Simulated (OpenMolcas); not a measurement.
# A workflow on H2 (hydrogen)

Aim: a single-point energy (HF/cc-pVTZ), then the excited states (CASSCF(2,6)/cc-pVTZ), then the excited states (CASPT2(2,6)/cc-pVTZ) of H2 (hydrogen). 

Program for the calculation: OpenMolcas 26.06.

## (1) The molecule

The species is H2 (2 atoms), meant as a singlet with charge 0. As SMILES, `[H][H]`. The coordinates come from a PBE0-D4/def2-TZVP relaxation.

Bond lengths: H1–H2 0.746 Å.

## (2) A single-point energy at HF/cc-pVTZ (RICD fitting) (run 1)

Input file step1.input:

```
>>> EXPORT MOLCAS_PRINT=2
&GATEWAY
COORD
2
angstrom
H        0.319300      -0.099200       0.165500
H       -0.319300       0.099200      -0.165500
BASIS = cc-pVTZ
GROUP = NoSym
RICD
&SEWARD
&SCF
PRORBITALS = 0
```

Run with:

```sh
$ export MOLCAS_MEM=1860
$ pymolcas step1.input > step1.log
```

What it wrote:

```text
--- Start Module: gateway ---
[...]
--- Stop Module: gateway /rc=_RC_ALL_IS_WELL_ ---
--- Start Module: seward ---
[...]
      Basis functions           28
--- Stop Module: seward /rc=_RC_ALL_IS_WELL_ ---
--- Start Module: scf ---
[...]
       Convergence after   7 Iterations
[...]
::    Total SCF energy                                 -1.1328938117
[...]
      Total spin, S                                     0.0000000000
[...]
      Total electronic charge=    2.000000
      Total            charge=   -0.000000
[...]
      Dipole Moment (debye):
      Origin of the operator (angstrom)=   -0.0000    0.0000   -0.0000
                   X= -4.9577E-12               Y=  1.5394E-12               Z= -2.5682E-12           Total=  5.7917E-12
      Quadrupole Moment (debye*angstrom):
[...]
--- Stop Module: scf /rc=_RC_ALL_IS_WELL_ ---
[...]
```

Wall time 1.6 s (1 thread of Arm Neoverse V1, shared host); peak memory 0.083 GiB.

## (3) The excited states at CASSCF(2,6)/cc-pVTZ (RICD fitting, 3 states averaged) (run 2)

Input file step2.input:

```
* H2 CASSCF
>>> EXPORT MOLCAS_PRINT=2

&gateway
 coord
 2
 angstrom
 H        0.319300      -0.099200       0.165500
 H       -0.319300       0.099200      -0.165500
 basis = cc-pVTZ
 group = NoSym
 ricd

&seward

&rasscf
 fileorb = $CurrDir/step1.ScfOrb
 spin = 1
 nactel = 2 0 0
 inactive = 0
 ras2 = 6
 ciroot = 3 3 1
 orblisting = Nothing
 orbappear = Compact
```

Run with:

```sh
$ export MOLCAS_MEM=1860
$ pymolcas step2.input > step2.log
```

What it wrote:

```text
--- Start Module: gateway ---
[...]
--- Stop Module: gateway /rc=_RC_ALL_IS_WELL_ ---
--- Start Module: seward ---
[...]
      Basis functions           28
--- Stop Module: seward /rc=_RC_ALL_IS_WELL_ ---
--- Start Module: rasscf ---
[...]
      Number of active orbitals                  6
[...]
      Spin quantum number                      0.0
[...]
      Active orbitals                            6
[...]
      Number of CSFs                            21
[...]
      Number of root(s) required                 3
[...]
      Convergence after  9 iterations
[...]
      printout of CI-coefficients larger than  0.05 for root  1
      energy=      -1.160054
      conf/sym  111111     Coeff  Weight
             1  200000  -0.97144 0.94370
             4  u0d000  -0.20495 0.04200
            10  0u0d00   0.06477 0.00419
            16  000200   0.06517 0.00425
[...]
      Natural orbitals and occupation numbers for root  1
      sym 1:   1.969056   0.000102   0.002979   0.020531   0.003665   0.003665
      Natural orbitals and occupation numbers for root  2
      sym 1:   0.999909   0.999909   0.000091   0.000091   0.000000   0.000000
      Natural orbitals and occupation numbers for root  3
      sym 1:   1.253825   0.002803   0.731236   0.010467   0.000834   0.000834
      ************************************************************************************************************************
      *                                                    Final results                                                     *
[...]
::    RASSCF root number  1 Total energy:     -1.16005431
::    RASSCF root number  2 Total energy:     -0.66343893
::    RASSCF root number  3 Total energy:     -0.52764519
[...]
      Total electronic charge=    2.000000
      Total            charge=   -0.000000
[...]
      Dipole Moment (debye):
      Origin of the operator (angstrom)=   -0.0000    0.0000   -0.0000
                   X=  9.1530E-12               Y= -2.8469E-12               Z=  4.7466E-12           Total=  1.0696E-11
      Quadrupole Moment (debye*angstrom):
[...]
--- Stop Module: rasscf /rc=_RC_ALL_IS_WELL_ ---
[...]
```

It took 2.2 s on 1 thread of Arm Neoverse V1, shared host; peak memory 0.083 GiB.

The roots found:

```tsv
excited state	energy (eV)
1	13.514
2	17.209
```

## (4) The excited states at CASPT2(2,6)/cc-pVTZ (RICD fitting, ipea shift 0.25 Eh, pt2 variant MS, 3 states averaged) (run 3)

Input file step3.input:

```
* H2 CASPT2
>>> EXPORT MOLCAS_PRINT=2
&GATEWAY
COORD
2
angstrom
H        0.319300      -0.099200       0.165500
H       -0.319300       0.099200      -0.165500
BASIS = cc-pVTZ
GROUP = NoSym
RICD
&SEWARD
&RASSCF
FILEORB = $CurrDir/step2.RasOrb
SPIN = 1
NACTEL = 2 0 0
INACTIVE = 0
RAS2 = 6
CIROOT = 3 3 1
ORBLISTING = Nothing
ORBAPPEAR = Compact
&CASPT2
MULTISTATE = all
IMAGINARY = 0.2
&RASSI
NROFJOBIPHS = 1 all
IPHNAMES
JOBMIX
EJOB
```

Run with:

```sh
$ export MOLCAS_MEM=1860
$ pymolcas step3.input > step3.log
```

What it wrote, shortened:

```text
--- Start Module: gateway ---
[...]
      Basis functions           28
[...]
      Number of active orbitals                  6
[...]
      Spin quantum number                      0.0
[...]
      Active orbitals                            6
[...]
      Number of CSFs                            21
[...]
      Number of root(s) required                 3
[...]
      Convergence after  4 iterations
[...]
      printout of CI-coefficients larger than  0.05 for root  1
      energy=      -1.160054
      conf/sym  111111     Coeff  Weight
             1  200000  -0.97144 0.94370
             4  u0d000  -0.20495 0.04200
            10  0u0d00   0.06477 0.00419
            16  000200   0.06517 0.00425
[...]
      Natural orbitals and occupation numbers for root  1
      sym 1:   1.969056   0.000102   0.002979   0.020531   0.003665   0.003665
      Natural orbitals and occupation numbers for root  2
      sym 1:   0.999909   0.999909   0.000091   0.000091   0.000000   0.000000
      Natural orbitals and occupation numbers for root  3
      sym 1:   1.253825   0.002803   0.731236   0.010467   0.000834   0.000834
      ************************************************************************************************************************
      *                                                    Final results                                                     *
[...]
::    RASSCF root number  1 Total energy:     -1.16005426
::    RASSCF root number  2 Total energy:     -0.66343892
[...]
      Dipole Moment (debye):
      Origin of the operator (angstrom)=   -0.0000    0.0000   -0.0000
                   X=  6.2524E-12               Y= -1.9391E-12               Z=  3.2387E-12           Total=  7.3036E-12
      Quadrupole Moment (debye*angstrom):
[...]
::    MS-CASPT2 Root  3     Total energy:     -0.53207772
[...]
::    RASSI State    1     Total energy:      -1.17038820491780
::    RASSI State    2     Total energy:      -0.67696275336602
::    RASSI State    3     Total energy:      -0.53207772339797
[...]
  SPIN-FREE ENERGIES:
  (Shifted by EMIN (a.u.) =         -1.1703882049)
 SF State       Relative EMIN(au)   Rel lowest level(eV)    D:o, cm**(-1)
     1             0.0000000000        0.0000000000              0.0000
     2             0.4934254516       13.4267905458         108294.3691
     3             0.6383104815       17.3693130575         140092.9576
[...]
--- Stop Module: rassi /rc=_RC_ALL_IS_WELL_ ---
[...]
```

It took 2.4 s on 1 thread of Arm Neoverse V1, shared host; peak memory 0.083 GiB.

The roots found:

```tsv
excited state	energy (eV)	strength
1	13.427	0.4490
2	17.369	0.0000
```

## (5) Results

| quantity | value |
| --- | --- |
| run 1, HF/cc-pVTZ: total energy | -1.13289 Eh |
| run 1, HF/cc-pVTZ: dipole moment | 0.00 D |
| run 1, HF/cc-pVTZ: HOMO energy | -16.13 eV |
| run 1, HF/cc-pVTZ: LUMO energy | 4.53 eV |
| run 1, HF/cc-pVTZ: HOMO–LUMO gap | 20.66 eV |
| run 2, CASSCF(2,6)/cc-pVTZ: energy of the lowest of 3 roots | -1.16005 Eh |
| run 2, CASSCF(2,6)/cc-pVTZ: dipole moment (CASSCF density) | 0.00 D |
| run 2, CASSCF(2,6)/cc-pVTZ: lowest excitation energy within this active space | 13.51 eV |
| run 3, CASPT2(2,6)/cc-pVTZ: energy of the lowest of 3 roots | -1.17039 Eh |
| run 3, CASPT2(2,6)/cc-pVTZ: dipole moment (CASSCF density) | 0.00 D |
| run 3, CASPT2(2,6)/cc-pVTZ: lowest excitation energy within this active space | 13.43 eV |

In words: The basis has no diffuse functions, so Rydberg states are missing or pushed up, and the true lowest state may lie lower. The brightest of the 2 transitions from the ground state lies at 13.43 eV (92 nm, f = 0.449).
